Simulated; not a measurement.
# SiGeW3: from a guess to a relaxed structure, part 2 of 2

The task: take a trial cell of SiGeW3 to zero force and stress.

DFT PBE, scalar-relativistic, plane waves, PAW.

**4. Final relaxation**

The end of the coarse run is made exact in the group found at a tolerance of 0.06 Å and reduced to its primitive cell.

input.yaml

```yaml
crystal:
  lattice:
    - [4.5740366204, 0.0, 0.0]
    - [0.0, 4.5740366204, 0.0]
    - [0.0, 0.0, 4.5740366204]
  atoms:
    - { symbol: Si, position: [0.0, 0.0, 0.0] }
    - { symbol: Ge, position: [0.5, 0.5, 0.5] }
    - { symbol: W, position: [0.0, 0.5, 0.5] }
    - { symbol: W, position: [0.5, 0.0, 0.5] }
    - { symbol: W, position: [0.5, 0.5, 0.0] }
basis:
  ecutwfc: 420
kpoints:
  mp_grid: { grid: [8, 8, 8] }
hamiltonian:
  xc: pbe
scf:
  occupations: { method: gaussian, width: 0.1 }
output:
  forces: true
  stress: true
  eigenvalues: true
relax:
  adjacent_minimum: "off"
  f_tol: 0.01
  max_steps: 80
  cell: { stress_tol: 0.05 }
```

Started as:

```console
$ dft run input.yaml --threads 1 --pin off --max-ram 2560MiB --backend cpu --events-out ev --progress --plain --runs-dir out
```

The log of the run (excerpt; [...] marks lines left out):

```text
Warning: RAYON_NUM_THREADS=1 ignored (pool sized by the plan → 1); use --threads N
[...]
Pseudopotentials: kind: paw
Pseudopotential: Si, paw, valence charge 4, recommended cutoff 420 eV (normal), Si.paw
Pseudopotential: Ge, paw, valence charge 14, recommended cutoff 420 eV (normal), Ge.paw
Pseudopotential: W, paw, valence charge 14, recommended cutoff 420 eV (normal), W.paw
Functional definition: PBE
[...]
Crystal: 5 atoms, lattice volume = 95.697 Å³
Basis set: ecut = 420 eV, 1863 PW (Γ), exchange–correlation on 64×64×64 points (8 copies of the dense FFT grid, shifted against one another)
Bands: 36, of which v1, the nominal top of the filled ones, is band 30 counted from 1 (29 counted from 0)
Symmetry: 48 space group operations
Space group: Pm-3m (ITA 221), of the structure as read, at distance tolerance 4.6e-5 Å
k-points: 35 of 512
[...]
--- Stress (GPa, compression-positive) ---
       -0.000408       0.000000      -0.000000
        0.000000      -0.000408       0.000000
       -0.000000       0.000000      -0.000408
  P = ⅓ Tr σ = -0.0004 GPa (-0.004 kbar)
--- Band table (eV; the first three rows and the last of 35) ---
[...]
--- Relaxed structure (3 steps of the walk, 3 accepted, 1 SCFs on fresh bases) ---
  F+E_penalty+E_count = -36075.61251692 eV   max|allowed force component| = 2.371e-29 eV/Å   (the final SCF, on the basis selected at the relaxed cell)
  cell:  # Å, volume = 95.9161 Å³
    - [4.5775231537273156, -4.81482486096809e-34, -3.209883240645393e-35]
    - [-4.81482486096809e-34, 4.5775231537273156, 2.407412430484045e-35]
    - [-3.209883240645393e-35, 2.407412430484045e-35, 4.5775231537273156]
  atoms:
    - { symbol: Si, position: [2.3684453876449085e-36, -8.772019954855485e-37, 2.1930049888431166e-37] }
    - { symbol: Ge, position: [0.5, 0.5, 0.5] }
    - { symbol: W, position: [6.140413970093848e-37, 0.5, 0.5] }
    - { symbol: W, position: [0.5, 1.096502495075754e-37, 0.5] }
    - { symbol: W, position: [0.5, 0.5, -5.482512469953659e-38] }
```

Wall time 20 s (1 thread of Arm Neoverse V2, shared host); peak memory 0.42 GiB.

Step by step:

```
step  E - E(step 1) (eV/cell)  largest force component (eV/Å)  pressure (GPa)  volume (Å³)
   1                   0.0000                          0.0000            0.35        95.70
   2                  -0.0001                          0.0000           -0.14        96.00
   3                  -0.0002                          0.0000            0.00        95.92
   4                  -0.0002                          0.0000            0.00        95.92
```

Step 1 is the start. Step 4 repeats the geometry before it on a plane-wave basis chosen anew for that cell, so its energy need not be comparable with the rows above.

|  | before | after | change |
| --- | --- | --- | --- |
| a (Å) | 4.574 | 4.578 | +0.1 % |
| b (Å) | 4.574 | 4.578 | +0.1 % |
| c (Å) | 4.574 | 4.578 | +0.1 % |
| volume (Å³/atom) | 19.14 | 19.18 | +0.2 % |
| shortest distance (Å) | 2.287 | 2.289 | +0.1 % |
| space group (0.01 Å) | Pm-3m | Pm-3m | same |

The run keeps the 48 symmetry operations of the start, so it could not have lowered the symmetry.

**5. Results**

This closing draws on all 2 parts. Changes of volume or cell count from the first structure of part 1.

| quantity | value |
| --- | --- |
| symmetry at the end (tolerance 0.05 Å) | space group Pm-3m (No. 221) |
| conventional cell | a = 4.578 Å, b = 4.578 Å, c = 4.578 Å, α = 90.00°, β = 90.00°, γ = 90.00° |
| volume | 19.18 Å³/atom |
| energy over the elements | +1.93 eV/atom |
| gap on the mesh | none (metal) |

The space group Pm-3m (No. 221) is kept, and the volume per atom grows by 20.4 % from the first guess. With a positive formation energy it can't be a ground state. No finished test with a distortion of lower symmetry is shown, so the end may be a saddle point. The runs treat W without spin-orbit coupling.
